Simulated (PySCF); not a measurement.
# GeN2: relaxation and vibrations of the singlet

The task is one start of a wider search on GeN2: the singlet, from a linear start. It is relaxed, tested by its Hessian and followed downhill if it is a saddle.

The runs use PySCF 2.14.0; PBE0, basis Ge def2-TZVP, N def2-TZVP, no relativity, density fitting.

## 1. The starting structure

3 atoms, charge 0, spin multiplicity 1.

Bond lengths: Ge1–N2 1.710 Å, Ge1–N3 1.710 Å. Angles: N2–Ge1–N3 180.0°.

```xyz
3
charge 0 multiplicity 1
Ge    0.0000    0.0000    0.0000
N     0.0000    0.0000    1.7100
N     0.0000    0.0000   -1.7100
```

## 2. Finding the electronic state

One driver script runs all steps and calls PySCF; scf.py shows how it sets up the SCF of each step. The optimiser is the driver's own. After this first run the driver tries any further starts and a stability analysis.

The input, scf.py:

```python
from pyscf import gto, scf, dft
mol = gto.M(atom='''
Ge     0.000000     0.000000     0.000000
N      0.000000     0.000000     1.710000
N      0.000000     0.000000    -1.710000''',
    basis={'Ge': 'def2-TZVP', 'N': 'def2-TZVP'},
    charge=0, spin=0)
mf = dft.RKS(mol, xc='PBE0')
mf.grids.atom_grid = (50, 194)
aux = {'Ge': 'def2-universal-JKFIT', 'N': 'def2-universal-JKFIT'}
mf = mf.density_fit(auxbasis=aux)
mf.conv_tol = 1e-08
mf.diis_space = 10
mf.max_cycle = 60
mf.init_guess = 'minao'
mf.verbose = 4
mf.kernel()
```

On the command line:

```sh
OMP_NUM_THREADS=2 python axn.py task.json out
```

Output:

```text
init E= -2185.38795790992
cycle= 1 E= -2185.81189853774  delta_E= -0.424  |g|= 0.749  |ddm|= 2.15
  HOMO = -0.265278281702397  LUMO = -0.207239968157776  gap/eV = 1.57930
cycle= 2 E= -2185.64421971989  delta_E= 0.168  |g|= 1.23  |ddm|= 1.19
  HOMO = -0.313491698181674  LUMO = -0.252001199795757  gap/eV = 1.67324
cycle= 3 E= -2185.87162464867  delta_E= -0.227  |g|= 0.201  |ddm|= 0.875
  HOMO = -0.291085457077269  LUMO = -0.228903234738514  gap/eV = 1.69206
cycle= 4 E= -2185.88105082787  delta_E= -0.00943  |g|= 0.037  |ddm|= 0.15
  HOMO = -0.294260766772705  LUMO = -0.230682954932238  gap/eV = 1.73004
cycle= 5 E= -2185.88141101601  delta_E= -0.00036  |g|= 0.00342  |ddm|= 0.0327
  HOMO = -0.294873315718231  LUMO = -0.231102107203771  gap/eV = 1.73530
cycle= 6 E= -2185.88141478552  delta_E= -3.77e-06  |g|= 0.000505  |ddm|= 0.00391
  HOMO = -0.294842835420493  LUMO = -0.230984035776199  gap/eV = 1.73769
cycle= 7 E= -2185.88141497857  delta_E= -1.93e-07  |g|= 4.78e-05  |ddm|= 0.0013
  HOMO = -0.294858487885417  LUMO = -0.230990741570199  gap/eV = 1.73793
cycle= 8 E= -2185.88141498007  delta_E= -1.5e-09  |g|= 8.55e-06  |ddm|= 0.000108
  HOMO = -0.29485686525555  LUMO = -0.230988531454845  gap/eV = 1.73795
Extra cycle  E= -2185.88141498009  delta_E= -2.18e-11  |g|= 1.05e-05  |ddm|= 1.65e-05
converged SCF energy = -2185.88141498009
```

This step, with its further starts and checks, ran for 8.6 s (2 threads of Arm Neoverse V1, shared host).

Energies from each starting density:

| start | energy (Eh) |
| --- | --- |
| the minimal-basis guess | -2185.881415 |
| a thermally smeared density | -2185.881415 |
| a smeared PBE density | -2185.881415 |

No lower closed-shell solution turned up from the other starts or in the test of internal stability.

## 3. Relaxing the singlet from the linear start

The program finds D∞h symmetry in the start, which this walk keeps. The walk stops when the largest gradient is under 0.0003 Eh/bohr and the energy has settled too.

Edit scf.py of step 2 so:

```diff
@@ -15 +14,0 @@
-mf.init_guess = 'minao'
```

The optimiser's trace:

| step | energy (Eh) | change (kJ/mol) | largest symmetric gradient (Eh/bohr) |
| --- | --- | --- | --- |
| 0 | -2185.881415 | 0.00 | 0.00672 |
| 1 | -2185.881534 | -0.31 | 0.00156 |
| 2 | -2185.881541 | -0.33 | 0.00004 |

The walk took 4 s.

End point (D∞h, 2 steps, 0.3 kJ/mol gained): Ge–N 1.700 Å (×2); N–Ge–N 180.0°.

## 4. Vibrations and properties at this point

On the finer grid the gradient is checked again; gradients at displacements of ±0.02 bohr then give force constants and infrared intensities.

Edit scf.py of step 3 so:

```diff
@@ -3,3 +3,3 @@
-Ge     0.000000     0.000000     0.000000
-N      0.000000     0.000000     1.710000
-N      0.000000     0.000000    -1.710000''',
+Ge    -0.000000     0.000000    -0.000000
+N     -0.000000     0.000000     1.700260
+N      0.000000     0.000000    -1.700260''',
@@ -9 +9 @@
-mf.grids.atom_grid = (50, 194)
+mf.grids.atom_grid = (75, 302)
@@ -12 +12 @@
-mf.conv_tol = 1e-08
+mf.conv_tol = 1e-10
```

The driver hands on the density of the step before, so the log starts near convergence.

SCF at the final geometry:

```text
init E= -2185.88149739699
  HOMO = -0.295197040311326  LUMO = -0.231245372213994  gap/eV = 1.74021
cycle= 1 E= -2185.88149739681  delta_E= 1.82e-10  |g|= 2.66e-05  |ddm|= 1.52e-05
  HOMO = -0.295197900701144  LUMO = -0.231246206591205  gap/eV = 1.74021
cycle= 2 E= -2185.88149738742  delta_E= 9.39e-09  |g|= 0.000191  |ddm|= 0.000106
  HOMO = -0.295197686229177  LUMO = -0.231245998231071  gap/eV = 1.74021
cycle= 3 E= -2185.88149739699  delta_E= -9.56e-09  |g|= 5.2e-06  |ddm|= 9.37e-05
  HOMO = -0.295197337606243  LUMO = -0.231245660470226  gap/eV = 1.74021
cycle= 4 E= -2185.881497397  delta_E= -9.09e-12  |g|= 2.59e-07  |ddm|= 3.35e-06
  HOMO = -0.295197308374323  LUMO = -0.231245631846075  gap/eV = 1.74021
Extra cycle  E= -2185.881497397  delta_E= -9.09e-13  |g|= 2.86e-07  |ddm|= 1.12e-06
converged SCF energy = -2185.881497397
```

The whole step took 18 s.

Geometry: D∞h; Ge–N 1.700 Å (×2); N–Ge–N 180.0°.

Harmonic modes (main isotopes):

```tsv
ω (cm⁻¹)	IR (km/mol)	μ (u)
129	26.4	18.02
181	19.3	18.02
839	0.0	14.00
877	93.3	18.02
```

No imaginary mode, so this is a minimum.

Here the density breaks the symmetry of the frame, and no labels are given; pairs that should be degenerate can split.

Constants and moments:

| Property | Result |
| --- | --- |
| Dipole moment | 0.00 D |
| Highest occupied level | -8.03 eV |
| Lowest empty level | -6.29 eV |
| Rotational constants | 0.2082 cm⁻¹ |
| Zero-point energy | 12.1 kJ/mol |
| Principal polarisabilities | 29.1, 30.5, 79.3 bohr³ |
| Atomisation energy without zero-point energy | 364 kJ/mol |
| Principal traceless quadrupole moments about the centre of mass | -10.79, 3.41, 7.38 D Å |
| Entropy at 298.15 K and 1 bar | 249.9 J/(mol K) |
| Heat capacity Cp at 298.15 K | 49.6 J/(mol K) |
| Enthalpy at 298.15 K above 0 K | 12.35 kJ/mol |
| Rotational symmetry number | 2 |

Charges (e) and bond orders:

```tsv
atom	Mulliken	Löwdin	polar tensor	Mayer order to Ge1
Ge1	0.63	0.47	-0.01	–
N2,3	-0.32	-0.23	0.00	2.02
```

Mulliken populations on Ge1: s 7.10, p 13.99, d 10.20, f 0.08.

## 5. A spin-polarised start

A stability analysis found the closed shell of the lowest minimum unstable towards spin polarisation, so the unrestricted solution is followed.

The program finds D∞h symmetry in the start, which may break.

Edit scf.py of step 4 so:

```diff
@@ -3,2 +3,2 @@
-Ge    -0.000000     0.000000    -0.000000
-N     -0.000000     0.000000     1.700260
+Ge     0.000000     0.000000     0.000000
+N     -0.000000    -0.000000     1.700260
@@ -8,2 +8,2 @@
-mf = dft.RKS(mol, xc='PBE0')
-mf.grids.atom_grid = (75, 302)
+mf = dft.UKS(mol, xc='PBE0')
+mf.grids.atom_grid = (50, 194)
@@ -12 +12 @@
-mf.conv_tol = 1e-10
+mf.conv_tol = 1e-08
```

Energy and gradient, step by step:

| step | energy (Eh) | change (kJ/mol) | largest gradient (Eh/bohr) |
| --- | --- | --- | --- |
| 0 | -2185.923076 | 0.00 | 0.00475 |
| 1 | -2185.923136 | -0.16 | 0.00088 |
| 2 | -2185.923138 | -0.16 | 0.00002 |

The walk took 6.8 s.

It settles in D∞h symmetry, 0.2 kJ/mol below the start, after 2 steps: Ge–N 1.707 Å (×2); N–Ge–N 180.0°.

## 6. Frequencies

As before: finer grid, then central differences.

Edit scf.py of step 5 so:

```diff
@@ -3,3 +3,3 @@
-Ge     0.000000     0.000000     0.000000
-N     -0.000000    -0.000000     1.700260
-N      0.000000     0.000000    -1.700260''',
+Ge    -0.000000     0.000000     0.000000
+N      0.000000     0.000000     1.707296
+N     -0.000000    -0.000000    -1.707296''',
@@ -9 +9 @@
-mf.grids.atom_grid = (50, 194)
+mf.grids.atom_grid = (75, 302)
@@ -12 +12 @@
-mf.conv_tol = 1e-08
+mf.conv_tol = 1e-10
```

SCF at the final geometry:

```text
init E= -2185.92309425583
[... the frontier-level lines of each cycle are left out ...]
cycle= 1 E= -2185.92309425584  delta_E= -5e-12  |g|= 7.43e-07  |ddm|= 1.66e-06
Extra cycle  E= -2185.92309425584  delta_E= -2.73e-12  |g|= 2.16e-06  |ddm|= 2.12e-06
converged SCF energy = -2185.92309425584  <S^2> = 1.1167285  2S+1 = 2.3381433
```

The whole step ran for 34 s (2 threads of Arm Neoverse V1, shared host).

Geometry: D∞h; Ge–N 1.707 Å (×2); N–Ge–N 180.0°.

Modes, for the most abundant isotopes:

| ω (cm⁻¹) | IR (km/mol) | type |
| --- | --- | --- |
| 141 | 17.5 | bend |
| 141 | 17.5 | bend |
| 766 | 297 | stretch |
| 815 | 0.0 | stretch |

No imaginary mode, so this is a minimum.

The SCF density has lower symmetry than the nuclear frame, so the modes carry no labels; pairs that should be degenerate can split.

Properties at this point:

```yaml
Dipole_moment: 0.00 D
Highest_occupied_level: -8.33 eV
Lowest_empty_level: -5.11 eV
Rotational_constants: 0.2065 cm⁻¹
Zero-point_energy: 11.1 kJ/mol
Principal_polarisabilities: 31.5, 31.5, 87.4 bohr³
Atomisation_energy_without_zero-point_energy: 473 kJ/mol
Principal_traceless_quadrupole_moments_about_the_centre_of_mass: -10.35, 5.17, 5.17 D Å
Entropy_at_298.15_K_and_1_bar: 251.6 J/(mol K)
Heat_capacity_Cp_at_298.15_K: 50.7 J/(mol K)
Enthalpy_at_298.15_K_above_0_K: 12.56 kJ/mol
Rotational_symmetry_number: 2
Spin_squared_⟨S²⟩: 1.117
```

Populations by atom (charges in e):

```
atom  Mulliken  Löwdin  polar tensor  spin (Mulliken)  Mayer order to Ge1
 Ge1      0.60    0.46         -0.43             0.00                   –
N2,3     -0.30   -0.23          0.21             0.00                1.96
```

Mulliken populations on Ge1: s 7.11, p 14.04, d 10.17, f 0.08.

## 7. The points found, side by side

| spin | group | bonds | imaginary modes (cm⁻¹) | ΔE (kJ/mol) | with zero-point energy |
| --- | --- | --- | --- | --- | --- |
| broken-symmetry (Ms = 0) | D∞h (density of lower symmetry) | Ge–N 1.707 Å (×2) | none | 0.0 | 0.0 |
| singlet | D∞h (density of lower symmetry) | Ge–N 1.700 Å (×2) | none | 109.2 | 110.2 |

## 8. Outcome

| quantity | value |
| --- | --- |
| minimum | broken-symmetry (Ms = 0), D∞h |
| geometry | Ge–N 1.707 Å (×2); N–Ge–N 180.0° |
| wavenumbers (cm⁻¹) | 141, 141, 766, 815 |
| dipole moment | 0.00 D |
| highest occupied, lowest empty level (either spin) | -8.33, -5.11 eV |
| polar-tensor charge of Ge1 | -0.43 e |
| zero-point energy | 11.1 kJ/mol |
| entropy at 298.15 K | 251.6 J/(mol K) |
| atomisation energy (no zero-point energy) | 473 kJ/mol |
| ⟨S²⟩ | 1.117 |

The molecule stays D∞h, as typed, and the end point is a minimum. The determinant is spin-contaminated (⟨S²⟩ = 1.12 against 0.00), so it is no pure spin state. In the infrared the band at 766 cm⁻¹ (stretch) leads. Ge1 has a polar-tensor charge of -0.4 e (a dipole derivative, not a static charge), yet symmetry cancels the bond dipoles. Only this shape and spin were tried, so other structures or states may lie lower. The determinant is spin-contaminated (⟨S²⟩ = 1.12, pure value 0.00). The SCF density has lower symmetry than the nuclear frame.

The search up to here took 77 s.
